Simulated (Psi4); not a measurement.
# NBrO (nitrosyl bromide): HSE06/def2-TZVP

Aim: the vertical singlet–triplet gap of NBrO (nitrosyl bromide) at HSE06/def2-TZVP, from 2 runs. 

The calculation is run with Psi4 1.11.

2 further runs of the same task are left out: 2 set aside as unsound or not needed.

## Step 1: The molecule

NBrO: 3 atoms, total charge 0, spin state singlet. As SMILES, `O=NBr`. Geometry: relaxed at PBE0-D4/def2-TZVP.

Bond lengths: O1–N2 1.126 Å, N2–Br3 2.117 Å. Angles: O1–N2–Br3 114.9°.

## Step 2: Energy and forces at HSE06/def2-TZVP

input.dat

```
memory 1600 MB

molecule {
  0 1
  O      0.941780    -0.646800     0.448530
  N     -0.044940    -0.636480    -0.092930
  Br    -0.896840     1.283280    -0.355590
  units angstrom
  symmetry c1
}

set globals {
  basis                def2-TZVP
  puream               true
  e_convergence        1e-09
  d_convergence        1e-08
  scf_type             pk
  dft_radial_points    99
  dft_spherical_points 590
}

e_tot, wfn = gradient('hse06', return_wfn=True)
oeprop(wfn, 'MAYER_INDICES', 'QUADRUPOLE', 'LOWDIN_CHARGES')
```

Started as:

```console
$ psi4 input.dat output.dat -n 1
```

output.dat:

```text
[...]
  Running in c1 symmetry.
[...]
  Nuclear repulsion =  140.795785520346357
[...]
  Multiplicity = 1
[...]
  Nalpha       = 25
  Nbeta        = 25
[...]
    Number of basis functions: 110
[...]
   @RKS iter   1: -2703.27061654128420   -1.41377e+00   1.42328e-02 DIIS/ADIIS
[...]
   @RKS iter  14: -2703.66453882468340    3.54703e-11   4.84338e-09 DIIS
[...]
    Orbital Energies [Eh]
    ---------------------
    Doubly Occupied:
       1A   -483.245541     2A    -62.637908     3A    -56.402708
       4A    -56.400297     5A    -56.399591     6A    -19.370004
       7A    -14.597095     8A     -8.761057     9A     -6.567278
      10A     -6.559716    11A     -6.557569    12A     -2.650745
      13A     -2.649064    14A     -2.647357    15A     -2.641159
      16A     -2.641051    17A     -1.332113    18A     -0.794430
      19A     -0.707308    20A     -0.573050    21A     -0.572145
      22A     -0.545347    23A     -0.296414    24A     -0.292218
      25A     -0.284709
[...]
  @RKS Final Energy: -2703.66453882468340
   => Energetics <=
    Nuclear Repulsion Energy =            140.7957855203463566
    One-Electron Energy =               -4039.5903049098396878
    Two-Electron Energy =                1276.0694430683126939
    DFT Exchange-Correlation Energy =     -80.9394625035028525
    Empirical Dispersion Energy =           0.0000000000000000
    VV10 Nonlocal Energy =                  0.0000000000000000
    Total Energy =                      -2703.6645388246834045
[...]
  -Total Gradient:
     Atom            X                  Y                   Z
    ------   -----------------  -----------------  -----------------
       1        0.000005711073     0.000309965577     0.000000000000
       2       -0.000625701628     0.000674080122     0.000000000000
       3        0.000620171202    -0.000972308237    -0.000000000001
[...]
 Multipole Moments:
 ------------------------------------------------------------------------------------
     Multipole            Electronic (a.u.)      Nuclear  (a.u.)        Total (a.u.)
 ------------------------------------------------------------------------------------
 L = 1.  Multiply by 2.5417464519 to convert [e a0] to [Debye]
 Dipole X            :         -2.9727610            3.4253501            0.4525891
 Dipole Y            :          3.8962118           -4.4906636           -0.5944519
 Dipole Z            :         -0.0000000           -0.0000000           -0.0000000
 Magnitude           :                                                    0.7471345
 L = 2.  Multiply by 1.3450342976 to convert [e a0^2] to [Debye ang]
 Quadrupole XX       :       -119.8768818           98.5159258          -21.3609560
 Quadrupole XY       :        106.0197785         -107.2906460           -1.2708674
[...]
```

Run time: 92 s. Hardware: 1 thread of Intel Xeon Platinum 8259CL at 2.50GHz (Skylake/Cascade Lake), shared host; peak memory 0.69 GiB.

## Step 3: The triplet

input.in

```
memory 1.6 GB

molecule system {
  0 3
  O
  N 1 r2
  Br 2 r3 1 a3

  r2 = 1.125567
  r3 = 2.116649
  a3 = 114.88754
  symmetry c1
}

set basis def2-TZVP
set reference uks
set puream true
set e_convergence 1e-09
set d_convergence 1e-08
set scf_type pk
set dft_radial_points 99
set dft_spherical_points 590
set maxiter 100

e_tot, wfn = gradient("hse06", return_wfn=True)
oeprop(wfn, "LOWDIN_CHARGES", "MULLIKEN_CHARGES", "QUADRUPOLE", title="HSE06")
print_variables()
```

Started as:

```console
$ psi4 input.in input.out -n 1
```

input.out, shortened:

```text
[...]
  Running in c1 symmetry.
[...]
  Nuclear repulsion =  140.795789372551837
[...]
  Multiplicity = 3
[...]
  Nalpha       = 26
  Nbeta        = 24
[...]
    Number of basis functions: 110
[...]
   @UKS iter   1: -2703.29992264801740   -1.44307e+00   1.34333e-02 ADIIS/DIIS
[...]
   @UKS iter  17: -2703.60278320181624    2.77396e-11   2.28308e-09 DIIS
[...]
   @S^2 Observed:                2.012988187E+00
[...]
  @UKS Final Energy: -2703.60278320181624
   => Energetics <=
    Nuclear Repulsion Energy =            140.7957893725518375
    One-Electron Energy =               -4038.8477879216607107
    Two-Electron Energy =                1275.4285815132150219
    DFT Exchange-Correlation Energy =     -80.9793661659228121
    Empirical Dispersion Energy =           0.0000000000000000
    VV10 Nonlocal Energy =                  0.0000000000000000
    Total Energy =                      -2703.6027832018166919
[...]
  -Total Gradient:
     Atom            X                  Y                   Z
    ------   -----------------  -----------------  -----------------
       1        0.012658672239    -0.081006693364    -0.000000000003
       2       -0.003456496321     0.069327635669     0.000000000007
       3       -0.009205757122     0.011683856739    -0.000000000008
[...]
 Multipole Moments:
 ------------------------------------------------------------------------------------
     Multipole            Electronic (a.u.)      Nuclear  (a.u.)        Total (a.u.)
 ------------------------------------------------------------------------------------
 L = 1.  Multiply by 2.5417464519 to convert [e a0] to [Debye]
 Dipole X            :          4.4624718           -4.4589291            0.0035427
 Dipole Y            :         -3.4620641            3.4665597            0.0044956
 Dipole Z            :         -0.0000000            0.0000000           -0.0000000
 Magnitude           :                                                    0.0057237
 L = 2.  Multiply by 1.3450342976 to convert [e a0^2] to [Debye ang]
 Quadrupole XX       :       -158.3367567          138.6361699          -19.7005869
 Quadrupole XY       :        107.1211028         -107.6601371           -0.5390343
[...]
  Mulliken Charges: (a.u.)
   Center  Symbol    Alpha    Beta     Spin     Total
[...]
```

Wall time 2.1 min (1 thread of Intel Xeon Platinum 8259CL at 2.50GHz (Skylake/Cascade Lake), shared host); peak memory 0.69 GiB.

## Step 4: Outcome

At HSE06/def2-TZVP:

| quantity | value |
| --- | --- |
| singlet: total energy | -2703.66454 Eh |
| singlet: dipole moment | 1.90 D |
| singlet: HOMO energy | -7.75 eV |
| singlet: LUMO energy | -4.10 eV |
| singlet: HOMO–LUMO gap | 3.65 eV |
| singlet: largest force on an atom | 0.059 eV/Å |
| triplet: total energy | -2703.60278 Eh |
| triplet: dipole moment | 0.01 D |
| triplet: HOMO energy (highest over α and β) | -6.01 eV |
| triplet: LUMO energy (lowest over α and β) | -5.85 eV |
| triplet: ⟨S²⟩ | 2.013 |
| triplet: largest force on an atom | 4.216 eV/Å |
| vertical energy of the triplet above the singlet | 1.680 eV |

What this shows: At this shape the triplet lies 1.68 eV (39 kcal/mol) above the singlet.
